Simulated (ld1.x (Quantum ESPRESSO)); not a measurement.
**Fluorine: generating and testing a PAW potential**

Do these settings give a usable potential? It is generated, then checked for transferability, scattering, ghosts and hardness.

The numbers are computed with ld1.x (Quantum ESPRESSO) 7.5 (PBE, scalar-relativistic, spin-unpolarised reference atom).

### Step 1. Starting point

Typed settings, in words:

* element: fluorine (F, Z = 9)
* type: PAW
* frozen core: [He]
* valence charge: 7
* reference configuration: 2s1.5 2p5.5
* partial waves: 2s (bound): rcut 0.55, rcutus 0.60 bohr; 2s channel at -0.4 Ry: rcut 0.55, rcutus 0.60 bohr; 2p (bound): rcut 1.65, rcutus 1.80 bohr; 2p channel at 3.5 Ry: rcut 1.65, rcutus 1.80 bohr; 3d channel at 0.45 Ry: rcut 1.30, rcutus 1.40 bohr
* local potential: all-electron potential smoothed inside 0.50 bohr (lloc = -1)
* core correction: Bessel-smoothed model core inside 0.30 bohr
* augmentation charge: PSQ, inside the norm-conserving radii

### Step 2. Generating the potential

Contents of F.in:

```
 &input
   title='F', zed=9., rel=1, dft='PBE', iswitch=3,
   config='[He] 2s1.5 2p5.5 3d-2',
   nld=3, rlderiv=1.95, eminld=-4.0, emaxld=5.0, deld=0.02
 /
 &inputp
   pseudotype=3, lpaw=.true., tm=.true., lloc=-1, rcloc=0.50,
   nlcc=.true., new_core_ps=.true., rcore=0.30,
   which_augfun='PSQ', rmatch_augfun_nc=.true.,
   file_pseudopw='F.UPF', file_wfcaegen='ae.wfc', file_wfcncgen='nc.wfc', file_beta='beta', file_chi='chi', file_wfcusgen='us.wfc'
 /
5
2S  1  0   1.50   0.00  0.55  0.60  0.0
2S  1  0   0.00  -0.40  0.55  0.60  0.0
2P  2  1   5.50   0.00  1.65  1.80  0.0
2P  2  1   0.00   3.50  1.65  1.80  0.0
3D  3  2  -2.00   0.45  1.30  1.40  0.0
 &test
   configts(1)='2s1.5 2p5.5'
 /
```

Launch:

```bash
ld1.x < F.in > F.out
```

The output, F.out (without the banner and most projector matrices):

```text
     Program LD1 v.7.5

     !!!!!!!!!!!!!!!!!!! WARNING !!!!!!!!!!!!!!!!!!!!!!!
     Message from routine ld1_readin:
     US requires at least two energies per channel 3D
     !!!!!!!!!!!!!!!!!!!!!!!!!!!!!!!!!!!!!!!!!!!!!!!!!!!
     --------------------------- All-electron run ----------------------------

     F
     scalar relativistic calculation

     atomic number is  9.00
     dft =PBE   lsd =0 sic =0 latt =0  beta=0.20 tr2=1.0E-14
     Exchange-correlation= PBE
                           (   1   4   3   4   0   0   0)
     mesh =1105 r(mesh) =  99.76081 a.u. xmin = -7.00 dx = 0.01250
     1 Ry =  13.60569312 eV, c = 137.03599908

     n l     nl                  e(Ry)          e(Ha)          e(eV)
     1 0     1S 1( 2.00)       -48.7805       -24.3902      -663.6924
     2 0     2S 1( 1.50)        -2.2154        -1.1077       -30.1423
     2 1     2P 1( 5.50)        -0.8327        -0.4163       -11.3289

     final scf error:  6.8E-15 reached in  29 iterations

     Etot =    -198.798408 Ry,     -99.399204 Ha,   -2704.790129 eV

     Ekin =     198.629954 Ry,      99.314977 Ha,    2702.498196 eV
     Encl =    -476.236481 Ry,    -238.118240 Ha,   -6479.527414 eV
     Eh   =      99.157259 Ry,      49.578629 Ha,    1349.103235 eV
     Exc  =     -20.349139 Ry,     -10.174570 Ha,    -276.864145 eV

     normalization and overlap integrals

     s(1S/1S) =  1.000000  <r> =   0.1763  <r2> =    0.0420  r(max) =   0.1139
     s(2S/2S) =  1.000000  <r> =   1.0029  <r2> =    1.2262  r(max) =   0.7617
     s(2P/2P) =  1.000000  <r> =   1.1024  <r2> =    1.6282  r(max) =   0.7066

     ------------------------ End of All-electron run ------------------------

     --------------------- Generating PAW atomic setup --------------------

      Generating local potential from pseudized AE potential:
      Matching radius rcloc =   0.5000

      Local pseudo, rcloc= 0.498 Estimated cut-off energy=    95.18 Ry

      Computing core charge for nlcc:

       r > 0.30 : true rho core
      Core charge pseudized with two Bessel functions
      Integrated core pseudo-charge :   1.35
      Wfc-us  2S rcutus= 0.593  Estimated cut-off energy=   118.71 Ry
      Wfc-us  2S rcutus= 0.593  Estimated cut-off energy=   121.08 Ry
      Wfc-us  2P rcutus= 1.782  Estimated cut-off energy=    25.44 Ry
      Wfc-us  2P rcutus= 1.782  Estimated cut-off energy=    22.95 Ry
      Wfc-us  3D rcutus= 1.388  Estimated cut-off energy=    52.88 Ry

     Required augmentation: PSQ   radius:    1.800000

     Q pseudized with Bessel functions
     Expected ecutrho=     787.0721 due to l1=  0   l2=  2

     Estimated PAW energy =  -58.387356 Ryd

     The PAW screened D coefficients
     1.99096     2.49434     0.00000     0.00000     0.00000
     2.49434     3.12315     0.00000     0.00000     0.00000
     0.00000     0.00000    -0.79738     0.02298     0.00000
     0.00000     0.00000     0.02298     0.58623     0.00000
     0.00000     0.00000     0.00000     0.00000    -0.00336

     The PAW descreened D coefficients (US)
     2.57700     3.12858     0.00000     0.00000     0.00000
     3.12858     3.80658     0.00000     0.00000     0.00000
     0.00000     0.00000     6.35646     3.03379     0.00000
     0.00000     0.00000     3.03379     2.32330     0.00000
     0.00000     0.00000     0.00000     0.00000     0.25792

     ------------------- End of pseudopotential generation -------------------

     [... the all-electron block is printed once more ...]


     Computing logarithmic derivative in   1.95726
     Computing logarithmic derivative in   1.95726
     Computing the partial wave expansion
     R is outside the sphere for l=    0 j= 0.00
     R is outside the sphere for l=    0 j= 0.00
     R is outside the sphere for l=    1 j= 0.00
     R is outside the sphere for l=    1 j= 0.00
     R is outside the sphere for l=    2 j= 0.00

     ---------------------- Testing the pseudopotential ----------------------

     F
     scalar relativistic calculation

     atomic number is  9.00   valence charge is  7.00
     dft = SLA  PW   PBX  PBC   lsd =0 sic =0 latt =0  beta=0.20 tr2=1.0E-14
     mesh =1105 r(mesh) =  99.76081 xmin = -7.00 dx = 0.01250

     n l     nl             e AE (Ry)        e PS (Ry)    De AE-PS (Ry)
     1 0     2S   1( 1.50)       -2.21542       -2.21548        0.00006
     2 1     2P   1( 5.50)       -0.83266       -0.83265       -0.00000

     eps = 1.8E-17  iter =  9

     Etot =    -198.798408 Ry,     -99.399204 Ha,   -2704.790129 eV
     Etotps =   -58.387452 Ry,     -29.193726 Ha,    -794.401751 eV

     Ekin =      49.637366 Ry,      24.818683 Ha,     675.350766 eV
     Encl =    -130.001918 Ry,     -65.000959 Ha,   -1768.766203 eV
     Ehrt =      42.326239 Ry,      21.163120 Ha,     575.877820 eV
     Ecxc =     -20.349139 Ry,     -10.174569 Ha,    -276.864134 eV
     (Ecc =      -5.080072 Ry,      -2.540036 Ha,     -69.117903 eV)

     ---------------------- End of pseudopotential test ----------------------
```

It took 2.4 s on 1 thread, shared host. This counts the later configuration tests of the new file too.

All-electron and pseudo partial waves u(r) = r·R(r), from the program's wave files:

```tsv
r (bohr)	2s AE	2s PS
0.090	-0.4523	0.0904
0.180	-0.2506	0.2059
0.270	0.1085	0.3583
0.360	0.4449	0.5396
0.450	0.7038	0.7242
0.540	0.8782	0.8791
0.630	0.9788	0.9788
0.720	1.0214	1.0214
0.810	1.0217	1.0217
0.900	0.9928	0.9928
0.990	0.9448	0.9448
1.080	0.8855	0.8855
1.170	0.8203	0.8203
1.260	0.7532	0.7532
1.350	0.6866	0.6866
1.440	0.6224	0.6224
1.530	0.5616	0.5616
1.620	0.5048	0.5048
1.710	0.4524	0.4524
1.800	0.4043	0.4043
1.890	0.3606	0.3606
1.980	0.3210	0.3210
2.070	0.2852	0.2852
2.160	0.2532	0.2532
2.250	0.2244	0.2244
2.340	0.1988	0.1988
```

### Step 3. Configuration tests

Contents of F.test.in:

```
 &input
   title='F', zed=9., rel=1, dft='PBE', iswitch=2,
   config='[He] 2s1.5 2p5.5 3d-2'
 /
 &test
   file_pseudo='F.UPF', nconf=8,
   configts(1)='2s1.5 2p5.5',
   configts(2)='2s2 2p5',
   configts(3)='2s2 2p4',
   configts(4)='2s2 2p3',
   configts(5)='2s2 2p1',
   configts(6)='2s2 2p2',
   configts(7)='2s1 2p6',
   configts(8)='2s2 2p4.5'
 /
```

Launch:

```bash
ld1.x < F.test.in > F.test.out
```

F.test.out, the pseudopotential blocks, each with the warnings that came before it:

```text
     ---------------------- Testing the pseudopotential ----------------------

     F
     scalar relativistic calculation

     atomic number is  9.00   valence charge is  7.00
     dft =SLA  PW   PBX  PBC   lsd =0 sic =0 latt =0  beta=0.20 tr2=1.0E-14
     mesh =1105 r(mesh) =  99.76081 xmin = -7.00 dx = 0.01250

     n l     nl             e AE (Ry)        e PS (Ry)    De AE-PS (Ry)
     1 0     2S   1( 1.50)       -2.21542       -2.21548        0.00006
     2 1     2P   1( 5.50)       -0.83266       -0.83265       -0.00000

     eps = 1.2E-17  iter =  9

     Etot =    -198.798408 Ry,     -99.399204 Ha,   -2704.790129 eV
     Etotps =   -58.387452 Ry,     -29.193726 Ha,    -794.401751 eV

     Ekin =      49.637366 Ry,      24.818683 Ha,     675.350766 eV
     Encl =    -130.001918 Ry,     -65.000959 Ha,   -1768.766203 eV
     Ehrt =      42.326239 Ry,      21.163120 Ha,     575.877820 eV
     Ecxc =     -20.349139 Ry,     -10.174569 Ha,    -276.864134 eV
     (Ecc =      -5.080072 Ry,      -2.540036 Ha,     -69.117903 eV)

     ---------------------- End of pseudopotential test ----------------------

     BEWARE! Errors in PS-KS equations
     Warning: n=1, l=0 expected 0 nodes, found 1
     Warning: n=2, l=1 expected 0 nodes, found 1
     ---------------------- Testing the pseudopotential ----------------------

     F
     [...]
     n l     nl             e AE (Ry)        e PS (Ry)    De AE-PS (Ry)
     1 0     2S   1( 2.00)       -2.19758       -2.21503        0.01745  !
     2 1     2P   1( 5.00)       -0.81670       -0.82520        0.00851  !

     eps = 3.7E-15  iter = 15

     Etot =    -199.489330 Ry,     -99.744665 Ha,   -2714.190600 eV
     Etotps =   -19.150822 Ry,      -9.575411 Ha,    -260.560204 eV
     dEtot_ae =      -0.690922 Ry
     dEtot_ps =      39.236630 Ry,   Delta E=     -39.927552 Ry

     [...]
     ---------------------- End of pseudopotential test ----------------------

     ---------------------- Testing the pseudopotential ----------------------

     F
     [...]
     n l     nl             e AE (Ry)        e PS (Ry)    De AE-PS (Ry)
     1 0     2S   1( 2.00)       -3.48292       -3.55038        0.06746  !
     2 1     2P   1( 4.00)       -2.08065       -2.06727       -0.01338  !

     eps = 4.1E-15  iter = 66

     Etot =    -198.064175 Ry,     -99.032088 Ha,   -2694.800384 eV
     Etotps =   -57.910104 Ry,     -28.955052 Ha,    -787.907107 eV
     dEtot_ae =       0.734233 Ry
     dEtot_ps =       0.477348 Ry,   Delta E=       0.256885 Ry

     [...]
     ---------------------- End of pseudopotential test ----------------------

     ---------------------- Testing the pseudopotential ----------------------

     F
     [...]
     n l     nl             e AE (Ry)        e PS (Ry)    De AE-PS (Ry)
     1 0     2S   1( 2.00)       -4.99731       -5.09215        0.09484  !
     2 1     2P   1( 3.00)       -3.60167       -3.57116       -0.03051  !

     eps = 1.8E-15  iter = 58

     Etot =    -195.242940 Ry,     -97.621470 Ha,   -2656.415526 eV
     Etotps =   -55.111718 Ry,     -27.555859 Ha,    -749.833121 eV
     dEtot_ae =       3.555468 Ry
     dEtot_ps =       3.275734 Ry,   Delta E=       0.279734 Ry

     [...]
     ---------------------- End of pseudopotential test ----------------------

     ---------------------- Testing the pseudopotential ----------------------

     F
     [...]
     n l     nl             e AE (Ry)        e PS (Ry)    De AE-PS (Ry)
     1 0     2S   1( 2.00)       -8.57765       -8.74095        0.16330  !
     2 1     2P   1( 1.00)       -7.29740       -7.27277       -0.02463  !

     eps = 8.6E-15  iter = 22

     Etot =    -184.479831 Ry,     -92.239915 Ha,   -2509.975963 eV
     Etotps =   -44.411705 Ry,     -22.205852 Ha,    -604.252025 eV
     dEtot_ae =      14.318577 Ry
     dEtot_ps =      13.975747 Ry,   Delta E=       0.342830 Ry

     [...]
     ---------------------- End of pseudopotential test ----------------------

     BEWARE! Errors in PS-KS equations
     ---------------------- Testing the pseudopotential ----------------------

     F
     [...]
     n l     nl             e AE (Ry)        e PS (Ry)    De AE-PS (Ry)
     1 0     2S   1( 2.00)       -6.70364      -10.77467        4.07103  !
     2 1     2P   1( 2.00)       -5.34782       -5.84856        0.50074  !

     eps = 3.6E-15  iter = 43

     Etot =    -190.786158 Ry,     -95.393079 Ha,   -2595.777923 eV
     Etotps =   -47.777290 Ry,     -23.888645 Ha,    -650.043145 eV
     dEtot_ae =       8.012249 Ry
     dEtot_ps =      10.610162 Ry,   Delta E=      -2.597913 Ry

     [...]
     ---------------------- End of pseudopotential test ----------------------

     ---------------------- Testing the pseudopotential ----------------------

     F
     [...]
     n l     nl             e AE (Ry)        e PS (Ry)    De AE-PS (Ry)
     1 0     2S   1( 1.00)       -2.23280       -2.22923       -0.00358
     2 1     2P   1( 6.00)       -0.84819       -0.83657       -0.01162  !

     eps = 3.8E-15  iter = 48

     Etot =    -198.106554 Ry,     -99.053277 Ha,   -2695.376983 eV
     Etotps =   -57.677445 Ry,     -28.838722 Ha,    -784.741613 eV
     dEtot_ae =       0.691853 Ry
     dEtot_ps =       0.710007 Ry,   Delta E=      -0.018154 Ry

     [...]
     ---------------------- End of pseudopotential test ----------------------
```

3 tests gave no usable energy difference (2s2 2p5; 2s2 2p2; 2s2 2p4.5); the test run stopped with "negative rho".

Excitation and ionisation energies from 2s1.5 2p5.5, with the error of the potential.

| valence configuration | charge | ΔE all-electron (eV) | error AE − PS (meV) |
| --- | --- | --- | --- |
| 2s2 2p4 | +1 | 9.990 | +3495 |
| 2s2 2p3 | +2 | 48.375 | +3806 |
| 2s2 2p1 | +4 | 194.814 | +4664 |
| 2s1 2p6 | 0 | 9.413 | -247 |

### Step 4. Logarithmic derivatives

Taken from the files of the generation run. The phase is arctan(r·u′/u) with u = r·R, unwrapped, with energies in Ry. A pole is an energy at which the radial function vanishes at the test radius. The pseudo phase is shifted by a multiple of π to meet the all-electron one at the reference energy. Levels narrower than the energy grid can be missing from the poles. Left out: d, where the overlap operator is not positive , so their phases aren't trusted. The last column is the largest difference on the grid between −1 and +1 Ry.

| channel | radius (bohr) | reference (Ry) | poles AE | poles PS | window around the reference with phases within 0.05 rad (Ry) | largest difference near zero (rad) |
| --- | --- | --- | --- | --- | --- | --- |
| s | 1.96 | -2.22 | -1.86 | -1.86 | the whole range | 0.000 |
| p | 1.96 | -0.83 | -0.39 | -0.39 | the whole range | 0.002 |

Phases (rad) along the scan:

```tsv
E (Ry)	p AE	p PS	s AE	s PS
-4.00	1.305	1.304	1.252	1.252
-3.52	1.283	1.282	1.197	1.197
-3.04	1.254	1.253	1.072	1.072
-2.56	1.213	1.211	0.413	0.413
-2.08	1.142	1.140	-1.410	-1.410
-1.60	0.980	0.978	-1.668	-1.668
-1.12	0.195	0.192	-1.762	-1.762
-0.64	-1.374	-1.374	-1.827	-1.827
-0.16	-1.663	-1.665	-1.887	-1.887
0.32	-1.783	-1.784	-1.957	-1.957
0.80	-1.873	-1.875	-2.049	-2.049
1.28	-1.971	-1.974	-2.186	-2.187
1.76	-2.104	-2.107	-2.416	-2.417
2.24	-2.322	-2.325	-2.825	-2.829
2.72	-2.727	-2.729	-3.421	-3.428
3.20	-3.375	-3.376	-3.917	-3.923
3.68	-3.928	-3.928	-4.202	-4.206
4.16	-4.228	-4.229	-4.363	-4.367
4.64	-4.391	-4.393	-4.464	-4.468
```

### Step 5. Cutoff and ghost test in a Bessel basis

A separate test, outside the generator: the pseudo-atom's Hamiltonian at the reference potential is diagonalised in spherical Bessel functions j_l(qr) that vanish at 20 bohr, with q² up to the cutoff.

No cutoffs are read. The overlap operator is not positive in d (lowest eigenvalue -11.073), so the test is not defined there. The ghost test is not conclusive.

### Step 6. Summary of results

| quantity | value |
| --- | --- |
| cutoffs | not determined |
| bound ghosts | not determined |
| largest test error (AE − PS) | +4664 meV, for 2s2 2p1 (3 tests unsolved) |
| largest phase difference near zero energy, channels read | 0.002 rad |
| lowest eigenvalue of the overlap (Bessel basis) | -11.073 (d) |
| density cutoff estimated by the generator | 787 Ry |

**Reading.** The overlap operator is not positive definite in d, so a plane-wave run would break down once the basis is large enough. The worst unpolarised test, 2s2 2p1, is off by 4664 meV on 194.8 eV; by total energies transferability rates as poor. That test lies far up in energy; among those under 40 eV, nearer to bonding, the largest error is 3495 meV. The test run broke off, so later configurations gave nothing; the verdict rests on few tests. No cutoffs are read. Ghosts could not be judged. Near zero energy the phases of the channels with partial waves that could be evaluated agree within 0.002 rad. These are tests on the free atom; a crystal test is still owed.
